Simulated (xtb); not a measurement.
# GFN0-xTB run of CH6GeS2Si (SMILES [CH2]1S[SiH2][S][GeH2]1)

What is the vertical singlet–triplet gap of CH6GeS2Si at GFN0-xTB? 

The results are computed with xtb 6.7.1.

19 further runs of the same task are left out: 19 set aside as unsound or not needed.

## Step 1: The system as given

CH6GeS2Si: 11 atoms, total charge 0, spin state singlet. SMILES: `[CH2]1S[SiH2][S][GeH2]1`. Geometry: a GFN2-xTB relaxation, a rough one for these elements and not checked as a minimum. This is one conformer, not always the lowest.

Bond lengths: C1–S2 1.825 Å, S2–Si3 2.141 Å, Si3–S4 2.162 Å, C1–Ge5 1.994 Å, S4–Ge5 2.207 Å, C1–H6 1.090 Å, C1–H7 1.087 Å, Si3–H8 1.448 Å, Si3–H9 1.456 Å, Ge5–H10 1.511 Å, Ge5–H11 1.511 Å. Some angles: C1–S2–Si3 100.9°, S2–C1–Ge5 112.3°, S2–Si3–S4 109.4°, Si3–S4–Ge5 97.5°, C1–Ge5–S4 105.2°, S2–C1–H6 108.0°, S2–C1–H7 106.0°, Ge5–C1–H6 110.9°, Ge5–C1–H7 111.2°, S2–Si3–H8 106.6°.

## Step 2: Energy and forces at GFN0-xTB

The input, mol.xyz:

```xyz
11
start
C      0.25302     1.36332     0.15281
S      1.25116     0.59482    -1.16763
Si     1.06606    -1.47725    -0.66192
S     -0.80173    -1.79754     0.37882
Ge    -1.39787     0.32012     0.55563
H      0.88076     1.45690     1.03945
H      0.00952     2.36335    -0.19811
H      1.02066    -2.20620    -1.91202
H      2.11645    -1.86348     0.26998
H     -1.88750     0.60046     1.95690
H     -2.51052     0.64548    -0.41391
```

Launch:

```console
$ xtb mol.xyz --grad --gfn 0 --json > run.log
```

What it wrote:

```text
* xtb version 6.7.1
[...]
          :  # basis functions                  56          :
[...]
          :  # electrons                        30          :
[...]
 Zeroth order Hamiltonian       ...        0 min,  0.000 sec ( 13.394%)
[...]
         ::                     SUMMARY                     ::
         :::::::::::::::::::::::::::::::::::::::::::::::::::::
         :: total energy             -15.968581952801 Eh    ::
         :: gradient norm              0.029714757702 Eh/a0 ::
         :: HOMO-LUMO gap              4.209879474961 eV    ::
         ::.................................................::
         :: H0 energy                -15.961298017960 Eh    ::
         :: repulsion energy           0.117651746890 Eh    ::
         :: electrostat energy        -0.120877703817 Eh    ::
         :: -> Gsolv                   0.000000000000 Eh    ::
         ::    -> Gsasa                0.000000000000 Eh    ::
         ::    -> Gshift               0.000000000000 Eh    ::
         :: dispersion energy         -0.004057977915 Eh    ::
         :: short-range corr.          0.000000000000 Eh    ::
         :: add. restraining           0.000000000000 Eh    ::
         :: total charge               0.000000000000 e     ::
         :::::::::::::::::::::::::::::::::::::::::::::::::::::
[...]
        15        2.0000           -0.4074442             -11.0871 (HOMO)
        16                         -0.2527340              -6.8772 (LUMO)
[...]
     #   Z          covCN         q      C6AA      α(0)
     1   6          3.701    -0.487    35.593     8.630
     2  16          1.925    -0.112   143.128    20.171
     3  14          3.640     0.457   139.223    21.840
     4  16          1.764    -0.294   151.028    20.721
     5  32          3.769     0.620   174.058    23.526
     6   1          0.925     0.137     1.481     1.903
     7   1          0.925     0.146     1.419     1.863
     8   1          0.922    -0.103     5.682     3.728
     9   1          0.920    -0.102     5.626     3.709
    10   1          0.935    -0.132     6.815     4.082
    11   1          0.935    -0.130     6.724     4.054
[...]
     #   Z sym  total        # sym  WBO       # sym  WBO       # sym  WBO
 ---------------------------------------------------------------------------
     1   6      3.934 --     2      0.969     6      0.940     7      0.939
                             5      0.932
     2  16      2.112 --     3      1.045     1      0.969
     3  14      3.885 --     2      1.045     4      0.921     8      0.879
                             9      0.875
     4  16      2.176 --     5      1.090     3      0.921
     5  32      3.980 --     4      1.090     1      0.932    10      0.880
                            11      0.877
     6   1      0.987 --     1      0.940
     7   1      0.985 --     1      0.939
     8   1      0.921 --     3      0.879
     9   1      0.921 --     3      0.875
    10   1      0.975 --     5      0.880
[...]
          | TOTAL ENERGY              -15.968581952801 Eh   |
          | GRADIENT NORM               0.029714757702 Eh/α |
          | HOMO-LUMO GAP               4.209879474961 eV   |
           -------------------------------------------------
[...]
```

Standard error:

```text
normal termination of xtb
```

It took 0.021 s on 1 thread of Arm Neoverse V2, shared host.

## Step 3: The triplet

The input, .CHRG:

```
0
```

The input, .UHF:

```
2
```

The input, geom.xyz:

```xyz
11
start
C      0.25302     1.36332     0.15281
S      1.25116     0.59482    -1.16763
Si     1.06606    -1.47725    -0.66192
S     -0.80173    -1.79754     0.37882
Ge    -1.39787     0.32012     0.55563
H      0.88076     1.45690     1.03945
H      0.00952     2.36335    -0.19811
H      1.02066    -2.20620    -1.91202
H      2.11645    -1.86348     0.26998
H     -1.88750     0.60046     1.95690
H     -2.51052     0.64548    -0.41391
```

Launch:

```console
$ xtb --grad --json --gfn 0 --parallel 1 -- geom.xyz > geom.out 2> xtb.err
```

What it wrote, cut to the lines that bear on the results:

```text
* xtb version 6.7.1
[...]
          :  # basis functions                  56          :
[...]
          :  # electrons                        30          :
[...]
 Zeroth order Hamiltonian       ...        0 min,  0.000 sec ( 12.723%)
[...]
         ::                     SUMMARY                     ::
         :::::::::::::::::::::::::::::::::::::::::::::::::::::
         :: total energy             -15.813872109429 Eh    ::
         :: gradient norm              0.066660340612 Eh/a0 ::
         :: HOMO-LUMO gap              0.501943478945 eV    ::
         ::.................................................::
         :: H0 energy                -15.806588174588 Eh    ::
         :: repulsion energy           0.117651746890 Eh    ::
         :: electrostat energy        -0.120877703817 Eh    ::
         :: -> Gsolv                   0.000000000000 Eh    ::
         ::    -> Gsasa                0.000000000000 Eh    ::
         ::    -> Gshift               0.000000000000 Eh    ::
         :: dispersion energy         -0.004057977915 Eh    ::
         :: short-range corr.          0.000000000000 Eh    ::
         :: add. restraining           0.000000000000 Eh    ::
         :: total charge               0.000000000000 e     ::
         :::::::::::::::::::::::::::::::::::::::::::::::::::::
[...]
        16        0.9999           -0.2527340              -6.8772 (HOMO)
        17        0.0001           -0.2342879              -6.3753 (LUMO)
[...]
          | TOTAL ENERGY              -15.813872109429 Eh   |
          | GRADIENT NORM               0.066660340612 Eh/α |
          | HOMO-LUMO GAP               0.501943478945 eV   |
           -------------------------------------------------
[...]
```

Standard error:

```text
normal termination of xtb
```

Run time: 0.021 s. Hardware: 1 thread of Arm Neoverse V2, shared host.

## Step 4: Results

At GFN0-xTB:

| quantity | value |
| --- | --- |
| singlet: total energy | -15.96858 Eh |
| singlet: dipole moment | 1.53 D |
| singlet: HOMO energy | -11.09 eV |
| singlet: LUMO energy | -6.88 eV |
| singlet: HOMO–LUMO gap | 4.21 eV |
| singlet: dispersion energy | -10.65 kJ/mol |
| singlet: largest force on an atom | 0.782 eV/Å |
| singlet: mean polarisability (D4 model) | 114.2 bohr³ |
| triplet: total energy | -15.81387 Eh |
| triplet: dipole moment | 6.69 D |
| triplet: HOMO energy (partly filled) | -6.88 eV |
| triplet: LUMO energy | -6.38 eV |
| triplet: dispersion energy | -10.65 kJ/mol |
| triplet: largest force on an atom | 2.111 eV/Å |
| triplet: mean polarisability (D4 model) | 114.2 bohr³ |
| vertical energy of the triplet above the singlet | 4.210 eV |

In words: The method runs without spin polarisation, so open shells lack the exchange term that lowers high spin: such gaps come out too high and can have the wrong sign. The largest force (singlet) is 0.78 eV/Å: the shape isn't a stationary point for this species at this level. At this shape the triplet lies 4.21 eV (406 kJ/mol) above the singlet.
